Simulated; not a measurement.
# RbLaS2 (R-3m): melt, quench and glass, part 2 of 4

Aim: pack the atoms of RbLaS2 (R-3m) at random at 1.08 times the crystal's volume, melt them at 2200 K, quench, and relax to a glass.

DFT PBEsol, scalar-relativistic, plane waves, PAW. The steps go on from the part before.

### Step 7. Snapshots as a file

Extended XYZ, with forces in eV/Å:

```xyz
16
Lattice="8.010 0.000 0.000 0.000 8.010 0.000 0.000 0.000 8.010" Properties=species:S:1:pos:R:3:forces:R:3 pbc="T T T" time_fs=120.0 T=2119 dE=2.3116
La    2.187    2.236    1.406   -2.140    1.671    1.066
La    0.773    6.724    3.097   -0.066   -0.415   -1.278
La    5.980    3.935   -0.115   -0.393    1.230   -0.363
La    4.367    7.460    2.763    0.735    0.992   -1.172
Rb    1.766    6.255    7.490    3.211   -1.495    0.836
Rb    4.098    1.802    6.148   -0.741   -0.378   -0.858
Rb    6.456    3.147    3.292   -0.346   -0.051    0.968
Rb    7.639    7.275    6.420   -3.399    2.104   -1.238
S     0.760    5.087    4.927    0.336   -1.065    0.679
S     2.310    0.936    3.903   -0.418   -0.018   -0.732
S     3.763    5.157    1.780   -0.519   -0.743   -0.617
S     4.675    1.880    1.005    1.080   -1.465    0.639
S     0.157    4.229    1.234    1.264    0.920    0.309
S     0.303    0.422    0.985   -0.052    0.080    0.402
S     6.974    2.435    6.208    0.363   -0.609   -0.558
S     4.759    6.968    5.102    1.085   -0.758    1.917
16
Lattice="8.010 0.000 0.000 0.000 8.010 0.000 0.000 0.000 8.010" Properties=species:S:1:pos:R:3:forces:R:3 pbc="T T T" time_fs=240.0 T=1912 dE=4.2562
La    2.244    2.201    1.506   -3.075    2.917    0.252
La    0.908    6.440    3.017   -0.750   -0.594    0.436
La    5.748    3.944   -0.248    1.557   -0.725   -0.087
La    4.242    7.562    2.617    0.675   -1.044    1.767
Rb    2.124    6.624    7.696    0.104   -0.607   -2.367
Rb    3.537    1.779    6.256   -0.645    0.117   -0.409
Rb    6.410    2.670    3.921    0.855    0.415   -0.075
Rb    7.516    7.241    5.742   -0.789    0.817    0.870
S     1.079    4.810    5.105   -0.179   -0.139   -0.064
S     1.749    1.192    3.832    0.714   -0.770    0.468
S     3.021    5.253    1.951    1.571   -1.102   -0.056
S     4.807    1.876    1.442    1.366    0.264   -0.987
S    -0.273    4.588    1.104    0.061    0.392    0.758
S     0.481    0.389    1.140   -1.090   -0.589   -0.496
S     7.863    2.186    6.711   -1.150    1.018    0.458
S     4.312    7.143    5.270    0.774   -0.370   -0.470
16
Lattice="8.010 0.000 0.000 0.000 8.010 0.000 0.000 0.000 8.010" Properties=species:S:1:pos:R:3:forces:R:3 pbc="T T T" time_fs=360.0 T=2245 dE=3.7335
La    2.178    2.471    1.239   -1.074   -0.501    1.110
La    0.758    6.496    2.985    0.178    0.565    1.388
La    5.825    3.697   -0.354    0.413    0.680    1.261
La    3.921    7.322    2.759    1.703    0.622    0.237
Rb    2.270    6.488    7.173    0.608   -0.646   -0.287
Rb    3.411    1.716    5.971    0.124    0.780    1.943
Rb    5.993    2.611    4.100    0.513    0.368   -0.847
Rb    7.424    7.510    6.152    0.789   -1.137    0.126
S     1.514    4.493    4.727   -0.682    0.719    0.656
S     2.240    1.213    3.726   -1.219   -0.730   -2.395
S     2.916    4.994    2.136    1.024   -0.451   -1.259
S     5.010    1.494    1.081   -1.390    0.287    0.149
S    -0.563    5.089    1.488   -2.191   -1.893   -1.847
S     0.529    0.279    0.795    1.282    0.003    0.975
S     7.536    2.106    6.912    0.595    1.895   -0.428
S     4.849    7.274    5.273   -0.672   -0.559   -0.781
16
Lattice="8.010 0.000 0.000 0.000 8.010 0.000 0.000 0.000 8.010" Properties=species:S:1:pos:R:3:forces:R:3 pbc="T T T" time_fs=480.0 T=2683 dE=2.6484
La    1.621    2.753    1.368    1.170    0.312    1.116
La    0.794    6.806    3.307   -1.391   -1.728   -2.765
La    5.848    3.722   -0.146    0.128    0.235    0.895
La    3.939    7.576    2.828   -1.626    0.062   -3.223
Rb    2.731    6.502    6.571    1.286   -0.973   -1.369
Rb    3.291    2.334    5.971   -0.389    0.034   -0.056
Rb    6.731    3.012    3.658   -0.187    0.063    0.153
Rb    7.326    7.567    6.629    0.081   -0.068    0.583
S     1.576    4.275    4.275   -0.103    1.771    0.081
S     1.553    1.298    3.913    0.252   -1.244   -0.493
S     3.384    5.271    1.557    0.451   -1.256   -0.509
S     4.336    1.608    0.989    0.327    0.800   -0.236
S    -0.740    5.408    1.212   -0.090   -0.858    0.464
S     1.300   -0.536    0.478    0.117    1.912    4.495
S     8.111    2.263    7.304   -0.975    1.436   -0.241
S     5.373    7.236    4.745    0.949   -0.498    1.106
16
Lattice="8.010 0.000 0.000 0.000 8.010 0.000 0.000 0.000 8.010" Properties=species:S:1:pos:R:3:forces:R:3 pbc="T T T" time_fs=600.0 T=1854 dE=0.4453
La    1.513    2.818    2.079    0.939    1.390   -3.455
La    0.262    6.687    3.183   -1.078    0.991   -0.461
La    5.462    3.837   -0.014    1.969    1.262   -0.218
La    3.724    7.717    2.464   -0.978   -0.413   -0.464
Rb    2.747    6.697    6.436   -0.355    0.070    0.297
Rb    3.313    2.643    5.435    0.263    0.468    0.853
Rb    6.918    3.018    3.304   -2.022   -0.177    0.875
Rb    7.049    7.424    6.890    0.301   -0.053    0.446
S     1.173    4.610    4.385    0.856   -0.099    0.795
S     1.304    1.241    4.159    0.007   -2.028    0.565
S     3.398    5.313    1.393    0.621   -0.485   -0.180
S     4.011    1.963    0.870   -0.266   -1.308    0.807
S    -0.248    5.085    1.118   -0.866   -0.287   -0.216
S     1.186    0.203    0.986    1.043   -0.711    0.992
S     7.586    2.220    7.690   -0.618    1.190    0.036
S     5.340    6.765    4.528    0.184    0.190   -0.671
16
Lattice="8.010 0.000 0.000 0.000 8.010 0.000 0.000 0.000 8.010" Properties=species:S:1:pos:R:3:forces:R:3 pbc="T T T" time_fs=720.0 T=2552 dE=1.0752
La    1.674    2.871    1.932   -0.938    1.258   -0.287
La    0.185    6.477    3.148   -2.073    0.411   -0.668
La    5.730    3.674   -0.248   -0.374   -1.114   -0.785
La    3.775    7.728    2.177    0.756   -1.737    2.009
Rb    2.398    6.407    6.784   -0.441    0.290   -1.134
Rb    2.850    2.236    5.680    0.126    0.170    0.635
Rb    6.499    2.620    3.358    0.705   -0.027    1.480
Rb    6.794    7.362    7.355   -0.150   -0.208   -0.294
S     1.239    4.529    4.301    0.597   -1.126    0.417
S     1.128    0.569    4.140    0.751    1.251   -0.064
S     3.949    5.297    0.945    0.128    0.261   -0.321
S     4.255    2.282    1.663    1.358   -0.218   -0.952
S    -0.446    4.524    1.131    1.317    1.540    0.723
S     1.665    0.498    1.062   -1.063   -2.602   -0.396
S     8.225    1.881    7.289   -1.411    1.675   -0.217
S     5.115    6.818    4.535    0.712    0.178   -0.147
```

### Step 8. The quench, with velocities drawn anew

input.yaml reads:

```yaml
crystal:
  lattice:
    - [8.009736482, 0.0, 0.0]
    - [0.0, 8.009736482, 0.0]
    - [0.0, 0.0, 8.009736482]
  atoms:
    - { symbol: La, position: [0.2090520761, 0.3584826474, 0.2412548035] }
    - { symbol: La, position: [0.023034727, 0.8086999309, 0.3929980799] }
    - { symbol: La, position: [0.7154361901, 0.4586805354, 0.9689755241] }
    - { symbol: La, position: [0.4713489204, 0.9648174994, 0.2717766927] }
    - { symbol: Rb, position: [0.2994281314, 0.7998584328, 0.8469600646] }
    - { symbol: Rb, position: [0.3558591627, 0.2791374212, 0.7091377391] }
    - { symbol: Rb, position: [0.8114246847, 0.3270692055, 0.4192025827] }
    - { symbol: Rb, position: [0.848163095, 0.9191197761, 0.9182940016] }
    - { symbol: S, position: [0.1546490005, 0.5654525635, 0.5369474836] }
    - { symbol: S, position: [0.1407662856, 0.0709908255, 0.5169005239] }
    - { symbol: S, position: [0.4929877835, 0.6613579972, 0.1179577694] }
    - { symbol: S, position: [0.5311807194, 0.284941846, 0.2076796818] }
    - { symbol: S, position: [0.9443552844, 0.5648380157, 0.1412608] }
    - { symbol: S, position: [0.2079152074, 0.0622101298, 0.1325659561] }
    - { symbol: S, position: [0.0269266262, 0.2347778862, 0.9099924894] }
    - { symbol: S, position: [0.6385510449, 0.8512252331, 0.5661922632] }
basis:
  ecutwfc: 420
kpoints:
  mp_grid: { grid: [1, 1, 1] }
hamiltonian:
  xc: pbesol
scf:
  occupations: { method: gaussian, width: 0.1 }
  convergence: { dr2_threshold: 1.0e-06 }
output:
  forces: true
  stress: true
  eigenvalues: true
md:
  timestep: 3.0
  n_steps: 240
  ensemble: nvt_langevin
  friction: 0.04
  temperature: 2200
  initial_velocities: maxwell_boltzmann
  seed: 641165
  temperature_schedule: [{ n_steps: 240, end_temperature: 300 }]
```

Command:

```bash
$ dft run input.yaml --threads 8 --pin off --max-ram 14336MiB --backend cpu --events-out ev --progress --plain --runs-dir out
```

The program printed, cut to the lines that bear on the results:

```text
Warning: md: disabling space-group detection — thermal motion breaks the input geometry's symmetry, so no spatial operation reduces the k-mesh or symmetrises the density; time reversal is kept, so that k and −k are solved as one point where they differ and the mesh holds both, and exact [...]
Warning: scf.convergence.dr2_threshold = 1e-6 eV is looser than this run's default, which is 1e-7 eV or tighter. The error in the forces grows as the threshold's square root, so leave the key out unless less accurate forces are enough
Warning: output.stress: scf.convergence.dr2_threshold = 1e-6 eV is looser than the 1.6e-9 eV advised for a printed stress (1e-10 eV for each atom of the cell: 16). What an SCF threshold leaves in a stress goes as its square root, and in the free energy as the threshold itself, and one [...]
Warning: RAYON_NUM_THREADS=8 ignored (pool sized by the plan → 8); use --threads N
[...]
md step     0: t =     0.00 fs  T =  2062.5 K (target 2200.0 K)  F+E_penalty+E_count = -44611.72104690 eV  E_kin = 4.265580 eV  P_inst = 4.5313 GPa  (8 SCF iters)
[...]
md step    10: t =    30.00 fs  T =  2588.8 K (target 2124.8 K)  F+E_penalty+E_count = -44612.29684399 eV  E_kin = 5.354099 eV  P_inst = 4.0050 GPa  (7 SCF iters)
[...]
md step    20: t =    60.00 fs  T =  1971.5 K (target 2045.6 K)  F+E_penalty+E_count = -44613.42626709 eV  E_kin = 4.077274 eV  P_inst = 3.3122 GPa  (7 SCF iters)
[...]
md step    30: t =    90.00 fs  T =  1520.9 K (target 1966.5 K)  F+E_penalty+E_count = -44613.56855222 eV  E_kin = 3.145452 eV  P_inst = 4.2294 GPa  (7 SCF iters)
[...]
md step    39: t =   117.00 fs  T =  1244.7 K (target 1895.2 K)  F+E_penalty+E_count = -44611.63523160 eV  E_kin = 2.574235 eV  P_inst = 4.9190 GPa  (5 SCF iters)
md step    40: t =   120.00 fs  T =  1507.5 K (target 1887.3 K)  F+E_penalty+E_count = -44611.71202560 eV  E_kin = 3.117827 eV  P_inst = 5.0762 GPa  (6 SCF iters)
```

### Step 9. The output, continued: quench, thermostat set-point from 2200 to 300 K

The log, continued, cut to the lines that bear on the results:

```text
md step    41: t =   123.00 fs  T =  1958.2 K (target 1879.4 K)  F+E_penalty+E_count = -44611.98820474 eV  E_kin = 4.049826 eV  P_inst = 5.2711 GPa  (5 SCF iters)
[...]
md step    69: t =   207.00 fs  T =  1676.0 K (target 1657.7 K)  F+E_penalty+E_count = -44612.63914504 eV  E_kin = 3.466329 eV  P_inst = 4.7142 GPa  (5 SCF iters)
[...]
md step   153: t =   459.00 fs  T =  1068.0 K (target 992.7 K)  F+E_penalty+E_count = -44615.03706459 eV  E_kin = 2.208747 eV  P_inst = 2.3878 GPa  (5 SCF iters)
md step   154: t =   462.00 fs  T =  1157.2 K (target 984.8 K)  F+E_penalty+E_count = -44615.00708159 eV  E_kin = 2.393252 eV  P_inst = 2.3955 GPa  (4 SCF iters)
md step   155: t =   465.00 fs  T =  1013.7 K (target 976.9 K)  F+E_penalty+E_count = -44614.95951701 eV  E_kin = 2.096414 eV  P_inst = 2.2843 GPa  (5 SCF iters)
```

### Step 10. More of the same log: quench, thermostat set-point from 2200 to 300 K

The log, continued, cut to the lines that bear on the results:

```text
md step   156: t =   468.00 fs  T =  1025.5 K (target 969.0 K)  F+E_penalty+E_count = -44614.91620520 eV  E_kin = 2.120913 eV  P_inst = 2.2394 GPa  (5 SCF iters)
[...]
md step   177: t =   531.00 fs  T =   504.7 K (target 802.7 K)  F+E_penalty+E_count = -44615.42605812 eV  E_kin = 1.043755 eV  P_inst = 2.5139 GPa  (4 SCF iters)
[...]
  atom   7  Rb     0.19265983     0.11980041     0.42803575
  atom   8  Rb     0.08183849     0.14351350     0.05296074
[...]
--- Stress (GPa, compression-positive) ---
        1.336148      -0.167555       1.143644
       -0.167555       0.427853       2.296972
        1.143644       2.296972       3.480641
  P = ⅓ Tr σ = 1.7482 GPa (17.482 kbar)
--- Band table (eV) ---
[...]
--- MD trajectory: 240 steps, t = 0.0 → 720.0 fs ---
  final state: T = 356.5 K   F+E_penalty+E_count = -44615.59719531 eV   E_kin = 0.737347 eV
```

Wall time 2.4 min (8 threads of Arm Neoverse V2, shared host); peak memory 0.6 GiB.

### Step 11. The trajectory

One step in 13; energies are changes from step 0; msd is the mean square displacement from the start, the centre of mass held:

| time (fs) | T (K) | potential energy change (meV/atom) | pressure (GPa) | msd Rb (Å²) | msd S (Å²) | msd La (Å²) |
| --- | --- | --- | --- | --- | --- | --- |
| 0.0 | 2062 | 0.0 | 4.5 | 0.000 | 0.000 | 0.000 |
| 39.0 | 1979 | -84.5 | 3.2 | 0.087 | 0.165 | 0.039 |
| 78.0 | 1886 | -103.4 | 4.2 | 0.263 | 0.349 | 0.097 |
| 117.0 | 1245 | 5.4 | 4.9 | 0.355 | 0.578 | 0.140 |
| 156.0 | 1613 | -77.0 | 4.7 | 0.441 | 0.593 | 0.190 |
| 195.0 | 2396 | -63.7 | 4.3 | 0.545 | 0.672 | 0.220 |
| 234.0 | 1990 | -116.8 | 3.5 | 0.696 | 0.683 | 0.214 |
| 273.0 | 990 | -96.1 | 3.7 | 0.836 | 0.616 | 0.241 |
| 312.0 | 1373 | -62.4 | 3.7 | 0.794 | 0.692 | 0.213 |
| 351.0 | 1380 | -133.0 | 3.6 | 0.768 | 0.749 | 0.200 |
| 390.0 | 854 | -177.4 | 2.5 | 0.729 | 0.775 | 0.211 |
| 429.0 | 713 | -215.8 | 1.7 | 0.663 | 0.626 | 0.231 |
| 468.0 | 1026 | -199.7 | 2.2 | 0.677 | 0.673 | 0.207 |
| 507.0 | 1015 | -215.4 | 2.1 | 0.822 | 0.631 | 0.191 |
| 546.0 | 805 | -232.4 | 2.5 | 0.868 | 0.577 | 0.202 |
| 585.0 | 724 | -198.0 | 2.5 | 0.786 | 0.662 | 0.280 |
| 624.0 | 547 | -216.3 | 1.9 | 0.834 | 0.657 | 0.288 |
| 663.0 | 555 | -228.7 | 2.1 | 0.907 | 0.599 | 0.287 |
| 702.0 | 327 | -233.1 | 2.6 | 0.955 | 0.549 | 0.278 |
| 720.0 | 357 | -242.3 | 1.9 | 0.960 | 0.540 | 0.265 |

time (fs), T (K) and a bar:
```
      0.0       2062 #######################
     30.0       2589 ##############################
     63.0       1952 ######################
     93.0       1496 ################
    126.0       2002 ######################
    156.0       1613 #################
    189.0       2213 #########################
    219.0       1806 ####################
    249.0       1171 ###########
    282.0        947 ########
    312.0       1373 ##############
    345.0       1252 ############
    375.0        555 ###
    408.0       1009 #########
    438.0        954 ########
    471.0        969 #########
    501.0        835 #######
    531.0        505 ##
    564.0        744 ######
    594.0        812 #######
    627.0        478 ##
    657.0        726 #####
    690.0        315 
    720.0        357 #
```

Pair distribution over the second half of the run:

| r (Å) | g S–S | g La–S | g Rb–S |
| --- | --- | --- | --- |
| 0.68 | 0.00 | 0.00 | 0.00 |
| 0.84 | 0.00 | 0.00 | 0.00 |
| 1.00 | 0.00 | 0.00 | 0.00 |
| 1.16 | 0.00 | 0.00 | 0.00 |
| 1.32 | 0.00 | 0.00 | 0.00 |
| 1.48 | 0.00 | 0.00 | 0.00 |
| 1.64 | 0.00 | 0.00 | 0.00 |
| 1.80 | 0.00 | 0.00 | 0.00 |
| 1.96 | 0.00 | 0.00 | 0.00 |
| 2.12 | 0.00 | 0.00 | 0.00 |
| 2.28 | 0.00 | 0.01 | 0.00 |
| 2.44 | 0.00 | 1.00 | 0.00 |
| 2.60 | 0.00 | 4.57 | 0.15 |
| 2.76 | 0.00 | 6.23 | 0.67 |
| 2.92 | 0.00 | 4.98 | 1.69 |
| 3.08 | 0.13 | 2.00 | 3.83 |
| 3.24 | 0.74 | 0.38 | 3.37 |
| 3.40 | 1.27 | 0.09 | 2.24 |
| 3.56 | 1.73 | 0.11 | 1.27 |
| 3.72 | 1.56 | 0.06 | 1.00 |
| 3.88 | 1.60 | 0.03 | 1.38 |


| pair | peak (Å) | height | minimum (Å) | neighbours |
| --- | --- | --- | --- | --- |
| S–S | 3.64 | 1.7 | - | - |
| La–S | 2.76 | 6.2 | - | - |
| Rb–S | 3.16 | 4.2 | - | - |

### Step 12. Positions and forces

Positions (Å) and forces (eV/Å):

```xyz
16
Lattice="8.010 0.000 0.000 0.000 8.010 0.000 0.000 0.000 8.010" Properties=species:S:1:pos:R:3:forces:R:3 pbc="T T T" time_fs=120.0 T=1508 dE=0.0090
La    1.713    3.123    1.923    5.276   -5.421    1.837
La   -0.174    6.510    3.141    1.335    0.071    0.126
La    5.935    4.110    7.829   -1.064    0.596    0.373
La    3.284    7.814    2.154    0.647   -0.677    0.628
Rb    2.182    6.198    7.023   -0.150   -0.155   -0.776
Rb    2.429    1.777    6.330    0.405    1.669    1.800
Rb    6.520    2.581    4.127   -0.071   -0.147   -0.686
Rb    6.429    7.484    7.046   -0.020    0.625    0.234
S     1.389    4.074    4.229   -0.695    1.485    1.189
S     1.710    0.319    4.352   -0.890   -1.919   -1.805
S     4.152    5.200    1.345   -1.794    1.610    0.296
S     4.338    2.155    1.079    0.402   -1.296    0.159
S     8.330    4.630    1.100   -5.074    5.793   -2.957
S     0.783    0.399    1.060    0.172   -0.748    0.208
S    -0.676    2.404    6.949    1.377   -2.076   -1.262
S     5.341    6.542    4.005    0.143    0.588    0.636
16
Lattice="8.010 0.000 0.000 0.000 8.010 0.000 0.000 0.000 8.010" Properties=species:S:1:pos:R:3:forces:R:3 pbc="T T T" time_fs=240.0 T=1888 dE=-1.7082
La    1.838    3.388    1.837    1.468   -1.593    0.181
La   -0.257    6.532    3.148    1.470    0.524   -0.182
La    5.863    4.134    7.554   -0.553   -1.411    0.726
La    3.199    7.806    2.312   -0.157    1.819    0.920
Rb    1.958    6.056    6.880    0.340    0.397   -0.840
Rb    2.366    1.892    6.798    0.015    0.417   -0.492
Rb    6.329    2.170    3.980    0.014    0.014   -1.662
Rb    6.350    7.853    6.773   -0.274   -0.844    0.944
S     1.141    4.156    4.140   -0.665    0.897    0.555
S     1.485    0.249    4.670   -0.514   -1.210   -1.286
S     3.742    5.490    1.547    0.468   -2.274   -1.626
S     4.599    1.849    0.972   -0.097    0.726    0.078
S     8.097    4.837    0.720   -1.390    1.304    0.140
S     0.885    0.625    1.072   -0.279   -0.686    0.780
S    -0.644    2.323    6.528   -0.176    1.985    0.856
S     5.285    6.947    3.933    0.330   -0.066    0.909
16
Lattice="8.010 0.000 0.000 0.000 8.010 0.000 0.000 0.000 8.010" Properties=species:S:1:pos:R:3:forces:R:3 pbc="T T T" time_fs=360.0 T=1351 dE=-2.3911
La    1.792    3.353    1.671    1.458   -0.638   -1.390
La   -0.267    6.488    3.069    0.404    0.271    0.199
La    5.610    4.178    7.527    0.014    0.164    0.722
La    3.334    7.854    2.627    0.646   -0.363   -0.856
Rb    1.849    6.098    6.755    0.338   -0.790    0.430
Rb    2.376    1.981    6.779   -0.288   -0.223   -1.334
Rb    6.488    2.145    3.638    0.164    0.039   -0.842
Rb    6.390    8.303    6.961   -0.091   -1.509    0.678
S     1.311    4.221    3.864   -0.509    0.621    1.705
S     1.537   -0.166    4.596   -0.678    0.986   -0.264
S     4.115    5.537    1.440   -0.961   -0.810   -0.492
S     4.549    1.866    0.960   -0.238    0.860    0.361
S     7.828    4.942    0.882   -0.315   -0.143   -0.748
S     1.230    0.222    0.844   -0.692    0.364    1.203
S    -0.695    2.762    6.292    0.543    1.025    0.107
S     5.372    6.923    4.287    0.205    0.148    0.519
16
Lattice="8.010 0.000 0.000 0.000 8.010 0.000 0.000 0.000 8.010" Properties=species:S:1:pos:R:3:forces:R:3 pbc="T T T" time_fs=480.0 T=851 dE=-2.9888
La    1.819    3.420    1.631    0.533   -0.773    0.217
La   -0.257    6.442    3.241    1.088    1.361   -0.588
La    5.697    4.089    7.442   -0.098   -0.192    0.051
La    3.433    7.749    2.452   -1.164    0.043    0.742
Rb    1.554    6.061    6.760    0.372    0.381   -0.644
Rb    2.502    1.677    6.530    0.074    0.707    0.789
Rb    6.729    2.205    3.277    0.106   -0.174   -0.458
Rb    6.471    8.193    7.358   -0.745   -0.385   -0.725
S     1.338    4.456    3.972    0.305   -0.342   -0.043
S     1.471    0.452    4.430   -0.449   -1.630   -2.076
S     3.632    5.468    1.078    0.335   -0.757   -0.658
S     4.394    1.880    0.969    0.154    0.718    0.216
S     7.785    4.947    0.808   -0.684   -0.060    0.467
S     0.754    0.270    0.941    1.610    0.335    1.459
S    -0.626    2.723    5.994   -0.602    0.655    1.234
S     5.464    6.944    4.451   -0.832    0.113    0.016
16
Lattice="8.010 0.000 0.000 0.000 8.010 0.000 0.000 0.000 8.010" Properties=species:S:1:pos:R:3:forces:R:3 pbc="T T T" time_fs=600.0 T=707 dE=-3.4038
La    1.934    3.280    1.551   -0.490    1.351   -0.229
La   -0.409    6.566    3.178    0.586    0.041   -0.546
La    5.782    4.161    7.418   -1.754    0.451    0.760
La    3.203    7.821    2.553    0.338   -1.167   -0.395
Rb    1.537    6.030    6.447    0.056   -0.271    0.159
Rb    2.683    1.379    6.630   -0.246    0.047   -0.370
Rb    6.617    2.694    3.150    0.084   -0.342   -0.142
Rb    6.487    7.954    7.284   -0.076    0.438   -0.094
S     1.279    4.439    3.799    0.441    0.080   -0.067
S     1.193    0.270    4.388    0.308   -0.009    0.277
S     3.628    5.623    0.602   -0.134    0.163    0.604
S     4.403    2.035    1.038    0.215   -0.232    0.435
S     7.750    5.027    0.842    0.450    0.011    0.199
S     0.810    0.565    1.298    0.371    0.318   -0.446
S    -0.704    2.914    5.960    0.765   -0.979   -0.078
S     5.325    7.042    4.473   -0.915    0.100   -0.067
16
Lattice="8.010 0.000 0.000 0.000 8.010 0.000 0.000 0.000 8.010" Properties=species:S:1:pos:R:3:forces:R:3 pbc="T T T" time_fs=720.0 T=357 dE=-3.8761
La    1.846    3.457    1.530    0.238    0.021   -1.038
La   -0.329    6.747    3.054    0.038    0.157   -0.244
La    5.552    4.191    7.440   -0.524   -0.440   -0.139
La    3.321    7.807    2.627   -0.877   -0.805   -0.989
Rb    1.297    5.865    6.608    0.143    0.125   -0.336
Rb    2.836    1.375    6.467    0.064    0.244    0.373
Rb    6.726    2.429    3.090    0.193    0.120    0.428
Rb    6.381    8.083    7.200    0.082    0.144    0.053
S     1.556    4.820    3.638   -0.093    0.472    0.895
S     1.261    0.314    4.460   -0.225   -0.288   -0.421
S     3.569    5.604    0.696   -0.299    0.397    0.169
S     4.335    1.989    1.050    0.410    0.330    0.343
S     7.504    5.005    0.922    0.384    0.155    0.384
S     0.951    0.802    1.092   -0.062   -0.697    0.493
S    -0.693    2.809    6.187    0.042    0.013   -0.263
S     5.195    6.953    4.383    0.484    0.053    0.293
```

[end of part 2 of 4]
